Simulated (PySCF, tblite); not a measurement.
# C₆H₁₁BO₂: geometry, infrared bands and NMR shifts

What infrared bands and NMR shifts should C₆H₁₁BO₂ (`C=CC[C@@H]1CCOBO1`) show?

Programs: tblite 0.8.0 and PySCF 2.14.0, with density-fitted response routines of our own. Each step states its level of theory. These are calculated values for one molecule in the gas phase, unless marked as measured. Atoms are numbered from 0 throughout.

## (1) The molecule as given

20 atoms, charge 0, multiplicity 1; geometry from: force field or distance geometry start.

Bonds of the start (Å): C0–C1 1.35, C1–C2 1.48, C2–C3 1.52, C3–C4 1.49, C4–C5 1.52, C5–O6 1.40, O6–B7 1.47, B7–O8 1.46, O8–C3 1.38, C0–H9 1.08, C0–H10 1.08, C1–H11 1.08, C2–H12 1.11, C2–H13 1.10, C3–H14 1.11, C4–H15 1.12, C4–H16 1.10, C5–H17 1.10, C5–H18 1.11, B7–H19 1.18.

## (2) Relaxing the molecule with GFN2-xTB

Job settings and geometry (Å):

```
{"job": {"kind": "relax", "xc": "GFN2-xTB", "basis": "xTB"}, "charge": 0, "multiplicity": 1}
C      3.218800     0.225700     0.028900
C      1.984700     0.119000    -0.497500
C      0.914900     0.877600     0.179800
C     -0.197000    -0.019400     0.689600
C     -0.758500    -0.764800    -0.466600
C     -2.164800    -1.231800    -0.107300
O     -2.961400    -0.092000    -0.262500
B     -2.195100     1.026700     0.299600
O     -1.202600     0.693600     1.314800
H      4.055200    -0.309000    -0.403000
H      3.419000     0.843500     0.890400
H      1.826900    -0.524300    -1.356800
H      0.404000     1.598800    -0.492400
H      1.309200     1.423400     1.048400
H      0.227900    -0.739600     1.426000
H     -0.922700     0.004400    -1.265800
H     -0.121500    -1.566700    -0.861500
H     -2.512300    -2.082200    -0.718800
H     -2.192300    -1.548800     0.954300
H     -2.137500     2.076800    -0.228800
```

Run with:

```bash
OMP_NUM_THREADS=1 python probes_run.py task.json out
```

The driver reads the jobs from task.json and runs them one after another.

The program printed:

```text
step      E/eV     max force
  0    -757.18835    2.886
  1    -757.49523    1.874
  2    -757.60062    1.064
  3    -757.67874    0.979
  4    -757.82717    1.291
  5    -757.93911    1.368
  6    -758.13948    1.002
  7    -758.22570    0.698
  8    -758.31933    0.697
  9    -758.38122    0.855
 10    -758.44664    0.747
 11    -758.51619    0.587
 12    -758.59200    0.641
 13    -758.65890    0.698
 14    -758.70484    0.472
 15    -758.73315    0.345
 16    -758.75439    0.271
 17    -758.77076    0.295
 18    -758.78245    0.259
 19    -758.79040    0.208
 20    -758.79588    0.227
 21    -758.80133    0.185
 22    -758.80785    0.172
 23    -758.81274    0.173
 24    -758.81913    0.168
 25    -758.82448    0.176
 26    -758.83027    0.163
 27    -758.83600    0.195
 28    -758.84126    0.150
 29    -758.84524    0.141
 30    -758.84856    0.135
 31    -758.85215    0.150
 32    -758.85634    0.158
 33    -758.86042    0.152
 34    -758.86382    0.157
 35    -758.86675    0.136
 36    -758.86975    0.127
 37    -758.87274    0.118
 38    -758.87531    0.115
 39    -758.87768    0.121
 40    -758.88014    0.106
 41    -758.88244    0.113
 42    -758.88422    0.087
 43    -758.88551    0.083
 44    -758.88672    0.076
 45    -758.88809    0.084
 46    -758.88952    0.075
 47    -758.89082    0.087
 48    -758.89203    0.098
 49    -758.89318    0.100
 50    -758.89434    0.084
 51    -758.89552    0.064
 52    -758.89642    0.066
 53    -758.89738    0.074
 54    -758.89830    0.059
 55    -758.89911    0.058
 56    -758.89989    0.062
 57    -758.90079    0.068
 58    -758.90179    0.086
 59    -758.90277    0.075
 60    -758.90369    0.065
 61    -758.90463    0.083
 62    -758.90555    0.076
 63    -758.90627    0.061
 64    -758.90673    0.050
 65    -758.90711    0.040
 66    -758.90766    0.056
 67    -758.90851    0.076
 68    -758.90963    0.096
 69    -758.91084    0.109
 70    -758.91200    0.107
 71    -758.91320    0.084
 72    -758.91449    0.078
 73    -758.91557    0.071
 74    -758.91630    0.062
 75    -758.91692    0.063
 76    -758.91770    0.066
 77    -758.91848    0.090
 78    -758.91923    0.049
 79    -758.91969    0.035
 80    -758.92010    0.043
 81    -758.92042    0.049
 82    -758.92099    0.045
 83    -758.92144    0.062
 84    -758.92182    0.045
 85    -758.92212    0.037
 86    -758.92243    0.036
 87    -758.92274    0.038
 88    -758.92309    0.041
 89    -758.92347    0.046
 90    -758.92384    0.054
 91    -758.92421    0.045
 92    -758.92465    0.049
 93    -758.92525    0.060
 94    -758.92595    0.076
 95    -758.92658    0.045
 96    -758.92702    0.046
 97    -758.92740    0.048
 98    -758.92776    0.047
 99    -758.92804    0.033
100    -758.92815    0.020
101    -758.92820    0.015
102    -758.92824    0.014
103    -758.92827    0.008
```

Relaxation path: (not every step is listed)

```tsv
step	energy from step 0 (eV)	largest force (eV/Å)
0	0.0000	2.8856
1	-0.3069	1.8745
2	-0.4123	1.0644
3	-0.4904	0.9790
4	-0.6388	1.2908
5	-0.7508	1.3682
6	-0.9511	1.0024
7	-1.0373	0.6983
8	-1.1310	0.6973
17	-1.5824	0.2951
26	-1.6419	0.1628
35	-1.6784	0.1362
44	-1.6984	0.0758
53	-1.7090	0.0742
62	-1.7172	0.0755
71	-1.7248	0.0840
80	-1.7318	0.0430
89	-1.7351	0.0462
98	-1.7394	0.0473
99	-1.7397	0.0331
100	-1.7398	0.0198
101	-1.7398	0.0151
102	-1.7399	0.0137
103	-1.7399	0.0085
```

Distances of close pairs at the start and the end, largest changes first:

```tsv
bond	before (Å)	after (Å)	change (Å)
O6–B7	1.468	1.352	-0.116
B7–O8	1.458	1.349	-0.109
C3–C4	1.486	1.531	+0.045
C3–O8	1.382	1.418	+0.036
C4–H15	1.121	1.093	-0.029
C0–C1	1.346	1.320	-0.026
C2–C3	1.517	1.539	+0.022
C1–C2	1.476	1.495	+0.019
```

The next job starts from the end point, and lists it.

## (3) Infrared spectrum with GFN2-xTB

Job settings and geometry (Å):

```
{"job": {"kind": "ir", "xc": "GFN2-xTB", "basis": "xTB"}, "charge": 0, "multiplicity": 1}
C      3.306012     0.013576     0.330265
C      2.213046     0.052948    -0.408453
C      1.065347     0.977753    -0.157481
C     -0.178723     0.239323     0.366841
C     -0.789309    -0.705140    -0.672254
C     -2.117243    -1.245212    -0.143153
O     -2.979490    -0.203336     0.265329
B     -2.448287     0.966062     0.686527
O     -1.124956     1.218429     0.764295
H      4.114125    -0.666917     0.121483
H      3.440598     0.669837     1.174497
H      2.106331    -0.613128    -1.254574
H      0.793559     1.497981    -1.079142
H      1.341129     1.725394     0.587518
H      0.105378    -0.337008     1.261197
H     -0.975787    -0.143920    -1.590997
H     -0.110448    -1.529739    -0.884866
H     -2.642875    -1.812206    -0.919151
H     -1.940371    -1.908729     0.713621
H     -3.183184     1.814711     1.009427
```

The program printed:

```text
mode    cm-1     km/mol
  1      41.7      0.45
  2      54.8      0.99
  3     112.7      0.16
  4     202.9      0.40
  5     225.0      1.03
  6     327.5      3.68
  7     349.5      3.17
  8     383.2      5.59
  9     450.2      5.32
 10     498.9      6.77
 11     511.2      3.98
 12     643.5      7.00
 13     715.4     11.84
 14     775.8     87.45
 15     841.0      1.69
 16     883.3     14.10
 17     899.7     14.88
 18     906.6      2.30
 19     931.4      4.19
 20     965.2      4.58
 21     996.2      1.55
 22    1019.6      8.10
 23    1028.1      8.44
 24    1046.8      3.12
 25    1082.8      5.05
 26    1115.0     18.67
 27    1144.8      6.73
 28    1172.4     73.22
 29    1174.9    165.45
 30    1196.5     45.86
 31    1222.5      1.63
 32    1241.1    333.38
 33    1265.5      3.48
 34    1291.4     53.51
 35    1294.1      2.07
 36    1325.5     20.21
 37    1338.1      8.72
 38    1342.3    137.43
 39    1412.7      1.71
 40    1458.0      1.28
 41    1475.7      3.48
 42    1478.7      1.93
 43    1717.6     12.25
 44    2665.8    161.66
 45    2854.5     46.05
 46    2892.6     48.00
 47    2932.5     43.67
 48    2968.6     20.36
 49    2979.3     52.17
 50    2999.7     15.20
 51    3008.8     30.79
 52    3057.2     42.08
 53    3099.5     19.65
 54    3125.8     50.54
```

The strongest bands and the atoms that carry them (share of the mass-weighted mode):

```tsv
cm⁻¹	km/mol	atoms
776	87.5	H19 67 %, B7 30 %
1172	73.2	H15 15 %, H16 12 %
1175	165.4	O6 27 %, O8 21 %, C5 14 %, B7 14 %
1241	333.4	B7 31 %, H16 18 %
1291	53.5	H14 28 %, H15 13 %
1342	137.4	H18 24 %, H17 16 %, B7 13 %
2666	161.7	H19 92 %
2979	52.2	H15 88 %
```

## (4) NMR shieldings: PBE0/pcSseg-1

Settings changed since step 3:

```diff
@@ -1,2 +1,2 @@
-{"job": {"kind": "ir", "xc": "GFN2-xTB", "basis": "xTB"}, "charge": 0, "multiplicity": 1}
+{"job": {"kind": "nmr", "xc": "PBE0", "basis": "pcSseg-1"}, "charge": 0, "multiplicity": 1}
 C      3.306012     0.013576     0.330265
```

Level: GIAO PBE0/pcSseg-1 NMR shielding, non-relativistic, gas phase.

The program printed:

```text
coarse grid: 16600 points
cycle   1  E = -409.8997735127  dE =  1.302e+00  |g| = 7.954e-01  |ddm| = 3.890e+00
cycle   2  E = -409.8072479326  dE =  9.253e-02  |g| = 1.090e+00  |ddm| = 1.356e+00
cycle   3  E = -410.0190046756  dE = -2.118e-01  |g| = 9.901e-02  |ddm| = 8.308e-01
cycle   4  E = -410.0207773676  dE = -1.773e-03  |g| = 3.575e-02  |ddm| = 9.300e-02
cycle   5  E = -410.0210680229  dE = -2.907e-04  |g| = 1.043e-02  |ddm| = 3.666e-02
cycle   6  E = -410.0210887345  dE = -2.071e-05  |g| = 4.856e-03  |ddm| = 1.090e-02
cycle   7  E = -410.0210945623  dE = -5.828e-06  |g| = 4.091e-04  |ddm| = 3.638e-03
final grid: 159968 points
cycle   8  E = -410.0968714260  dE = -5.460e-05  |g| = 1.270e-02  |ddm| = 3.428e-02
cycle   9  E = -410.0968462331  dE =  2.519e-05  |g| = 1.750e-02  |ddm| = 1.948e-02
cycle  10  E = -410.0969036004  dE = -5.737e-05  |g| = 1.521e-03  |ddm| = 1.158e-02
cycle  11  E = -410.0969041072  dE = -5.068e-07  |g| = 2.558e-04  |ddm| = 1.430e-03
cycle  12  E = -410.0969041179  dE = -1.073e-08  |g| = 1.418e-04  |ddm| = 2.764e-04
cycle  13  E = -410.0969041227  dE = -4.780e-09  |g| = 3.645e-05  |ddm| = 1.336e-04
cycle  14  E = -410.0969041230  dE = -3.223e-10  |g| = 8.647e-06  |ddm| = 3.692e-05
converged SCF energy = -410.0969041230

GIAO shielding tensors (ppm)
atom      isotropic    diamagn.    paramagn.     s11        s22        s33       span
  0 C       61.126     252.666    -191.540    -52.485     79.240    156.621    209.106
  1 C       44.367     257.547    -213.180    -80.785     50.477    163.410    244.196
  2 C      138.342     246.718    -108.376    117.488    140.595    156.942     39.454
  3 C      110.644     248.321    -137.677     90.284    106.144    135.503     45.219
  4 C      150.288     254.432    -104.144    137.980    154.550    158.334     20.355
  5 C      122.181     246.509    -124.328    103.844    107.581    155.118     51.274
  6 O      206.742     393.130    -186.388     77.844    199.090    343.293    265.450
  7 B       77.245     197.178    -119.933     61.646     74.115     95.972     34.326
  8 O      179.003     395.210    -216.207     56.571    179.457    300.982    244.412
  9 H       26.235      28.476      -2.241     23.209     25.205     30.292      7.082
 10 H       26.100      30.782      -4.682     22.512     25.392     30.396      7.884
 11 H       25.610      32.406      -6.796     22.783     24.237     29.811      7.028
 12 H       29.529      31.514      -1.985     26.870     28.879     32.839      5.968
 13 H       29.001      32.299      -3.299     25.269     28.617     33.116      7.846
 14 H       27.883      34.051      -6.168     24.965     27.471     31.213      6.249
 15 H       30.200      33.701      -3.501     26.177     29.870     34.553      8.375
 16 H       29.796      33.826      -4.030     25.150     29.478     34.759      9.609
 17 H       27.395      28.576      -1.181     22.585     26.904     32.696     10.111
 18 H       27.512      30.495      -2.983     23.130     26.641     32.764      9.635
 19 H       27.748      29.674      -1.926     24.210     26.996     32.039      7.829
```

Wall time 84 s (1 thread of Arm Neoverse N1, shared host); peak memory 0.93 GiB.

The references, computed at this level on geometries of the same kind, shield at (ppm): ¹H TMS 31.72, ¹³C TMS 186.9, ¹⁷O H2O 336.1, ¹¹B BF3·OEt2 100.1. Their shielding less the atom's gives the shift. The references are single molecules in the gas phase, so shifts against H2O, NH3, PH3, H3PO4 or CFCl3 are not on the usual liquid scales and can be off by tens of ppm.

```tsv
atoms	environment	σ (ppm)	δ (ppm)	δ scaled to CDCl3
C1	alkene CH	44.4	142.6	137.2
C0	terminal =CH2 carbon	61.1	125.8	120.9
C3	sp3 CH bonded to O	110.6	76.3	72.5
C5	sp3 CH2 bonded to O	122.2	64.7	61.3
C2	allylic sp3 CH2	138.3	48.6	45.5
C4	sp3 CH2 in a ring	150.3	36.6	33.8
H11	hydrogen on an alkene CH	25.61	6.11	5.86
H10	hydrogen on a terminal =CH2 carbon	26.10	5.62	5.40
H9	hydrogen on a terminal =CH2 carbon	26.24	5.48	5.27
H17	hydrogen on an sp3 CH2 bonded to O	27.39	4.32	4.18
H18	hydrogen on an sp3 CH2 bonded to O	27.51	4.21	4.07
H19	hydrogen on a boron bonded to 2 O, in a 6-membered ring	27.75	3.97	–
H14	hydrogen on an sp3 CH bonded to O	27.88	3.83	3.72
H13	hydrogen on an allylic sp3 CH2	29.00	2.72	2.67
H12	hydrogen on an allylic sp3 CH2	29.53	2.19	2.17
H16	hydrogen on an sp3 CH2 in a ring	29.80	1.92	1.92
H15	hydrogen on an sp3 CH2 in a ring	30.20	1.52	1.54
O8	oxygen bonded to C, B, in a 6-membered ring	179.0	157.1	–
O6	oxygen bonded to C, B, in a 6-membered ring	206.7	129.3	–
B7	boron bonded to 2 O, H, in a 6-membered ring	77.2	22.8	–
```

The scaled column applies a straight-line fit of computed shieldings to shifts measured in CDCl3 (root-mean-square error 0.16 ppm for H, 1.9 ppm for C).

The run also stored atomic charges by several schemes (e):

```tsv
atoms	Mulliken	IAO	Hirshfeld	ESP fit
C0	-0.13	-0.32	-0.10	-0.49
C1	-0.27	-0.14	-0.04	-0.05
C2	-0.12	-0.27	-0.07	-0.40
C3	0.03	0.10	0.05	0.56
C4	-0.28	-0.30	-0.08	-0.50
C5	0.10	-0.05	0.01	0.37
O6	-0.50	-0.40	-0.18	-0.60
B7	0.50	0.35	0.20	0.78
O8	-0.50	-0.40	-0.17	-0.66
```

Mayer bond orders: C0–C1 1.99, C1–C2 1.02, C2–C3 1.01, C3–C4 1.01, C4–C5 1.06, C5–O6 0.88, O6–B7 1.17, B7–O8 1.17, O8–C3 0.85.

Ring of atoms C3, C4, C5, O6, B7, O8: NICS(0) -1.5, NICS(1) -1.5, NICS(1)zz 1.1 ppm (means of both faces; NICS(1) differs between them: -2.6 and -0.5).

Orbitals, density, ELF and potential are computed afterwards from the orbital file.

Frontier orbitals at PBE0/pcSseg-1, with the share of their density that lies nearest to each atom:

```tsv
orbital	energy (eV)	lies on
HOMO	-7.72	C0, C1 about 32 % each
LUMO	0.10	C0, C1 about 29 % each; H9, H10, H11 about 9 % each
```

ELF in a plane through or near 9 of the atoms.

Ten even steps from '0' (0.00) to '9' (1.00):
```
0000000000000000000000000000
0000000000000000000000000000
0000000000000000000220000000
0000000000000000002999300000
0000000002660034104999800000
0000000009993078625999910000
0000011008995078762898300000
0000036403895366674120000000
0000147521557748542864200000
0000245475767425105318620000
0001676283642489435778620000
0004999466520163882531100000
0004999116610686861750000000
0000573003302999238997000000
0000000000003998017998000000
0000000000000473002881000000
0000000000000000000100000000
0000000000000000000000000000
0000000000000000000000000000
0000000000000000000000000000
```
The map spans 13.3 Å across and 9.8 Å up, centred on the molecule. Atoms in the plane (x, y in Å): C3 (0.2, 0.4), C5 (2.2, -1.0), O6 (3.0, 0.1), B7 (2.4, 1.3), O8 (1.0, 1.5), H13 (-1.5, 1.7), H16 (0.2, -1.8), H17 (2.8, -1.8), H19 (3.0, 2.3).

log10 of the density (e/Å³) in the same plane.

Values, 10 rows by 14 columns:
```
-4.0 -4.0 -4.0 -4.0 -4.0 -4.0 -4.0 -4.0 -4.0 -4.0 -4.0 -4.0 -4.0 -4.0
-4.0 -4.0 -4.0 -4.0 -4.0 -3.7 -3.9 -3.7 -3.2 -2.7 -2.4 -3.0 -4.0 -4.0
-4.0 -4.0 -4.0 -3.5 -2.8 -1.8 -2.1 -1.6 -1.3 -1.1 -0.6 -1.9 -3.4 -4.0
-4.0 -4.0 -2.6 -1.9 -1.7 -0.3 -0.8 -0.2  0.6 -0.1 -0.1 -1.6 -3.2 -4.0
-4.0 -3.1 -1.6 -0.5 -0.6 -0.3  0.0  0.2  0.0 -0.1  0.1 -1.3 -3.3 -4.0
-4.0 -2.7 -1.0  0.1  0.4  0.0 -0.6  0.2 -0.3 -0.1  0.6 -1.1 -3.3 -4.0
-4.0 -2.8 -1.1 -0.6 -0.7 -0.7 -1.3  0.0  0.0  0.5 -0.4 -2.1 -4.0 -4.0
-4.0 -3.8 -2.7 -2.4 -2.2 -2.0 -1.6 -0.7 -1.3 -0.7 -0.7 -2.4 -4.0 -4.0
-4.0 -4.0 -4.0 -4.0 -3.9 -3.6 -3.1 -2.5 -2.8 -2.5 -2.5 -3.5 -4.0 -4.0
-4.0 -4.0 -4.0 -4.0 -4.0 -4.0 -4.0 -4.0 -4.0 -4.0 -4.0 -4.0 -4.0 -4.0
```
The map spans 13.3 Å across and 9.8 Å up, centred on the molecule. Atoms in the plane (x, y in Å): C3 (0.2, 0.4), C5 (2.2, -1.0), O6 (3.0, 0.1), B7 (2.4, 1.3), O8 (1.0, 1.5), H13 (-1.5, 1.7), H16 (0.2, -1.8), H17 (2.8, -1.8), H19 (3.0, 2.3).

On the surface of density 0.002 e/bohr³ the electrostatic potential runs from -1.38 V near O6 to 1.01 V near H16.

## (5) Summary of results

```
                                   quantity                                                                 value
  strongest single infrared mode (GFN2-xTB)                                                 1241 cm⁻¹, 333 km/mol
               zero-point energy (GFN2-xTB)                                                        103.1 kcal/mol
     ¹³C shifts against TMS (PBE0/pcSseg-1)                              142.6, 125.8, 76.3, 64.7, 48.6, 36.6 ppm
      ¹H shifts against TMS (PBE0/pcSseg-1)  6.11, 5.62, 5.48, 4.32, 4.21, 3.97, 3.83, 2.72, 2.19, 1.92, 1.52 ppm
     ¹⁷O shifts against H2O (PBE0/pcSseg-1)                                                      157.1, 129.3 ppm
¹¹B shifts against BF3·OEt2 (PBE0/pcSseg-1)                                                              22.8 ppm
      surface potential, least and greatest                                                    -1.38 V and 1.01 V
```

In words: Over 103 steps the energy fell by 1.740 eV; of the close pairs, O6–B7 changed most, 1.468 to 1.352 Å. No mode is imaginary among the 54: a minimum at this level. The strongest single mode, at 1241 cm⁻¹, is spread over many atoms; the largest shares are those of B7, H16. Unscaled tight-binding wavenumbers are off by several per cent, some by more. Its intensities can rank the bands wrongly. C1 (alkene CH) lies farthest downfield among carbon, at 142.6 ppm; an sp2 carbon of a C=C bond. The most deshielded hydrogen is H11 (hydrogen on an alkene CH), at 6.11 ppm: attached to an sp2 carbon and in the plane of the double bond. At PBE0/pcSseg-1: The widest tensor belongs to O6: span 265 ppm, with a paramagnetic part of -186 ppm.
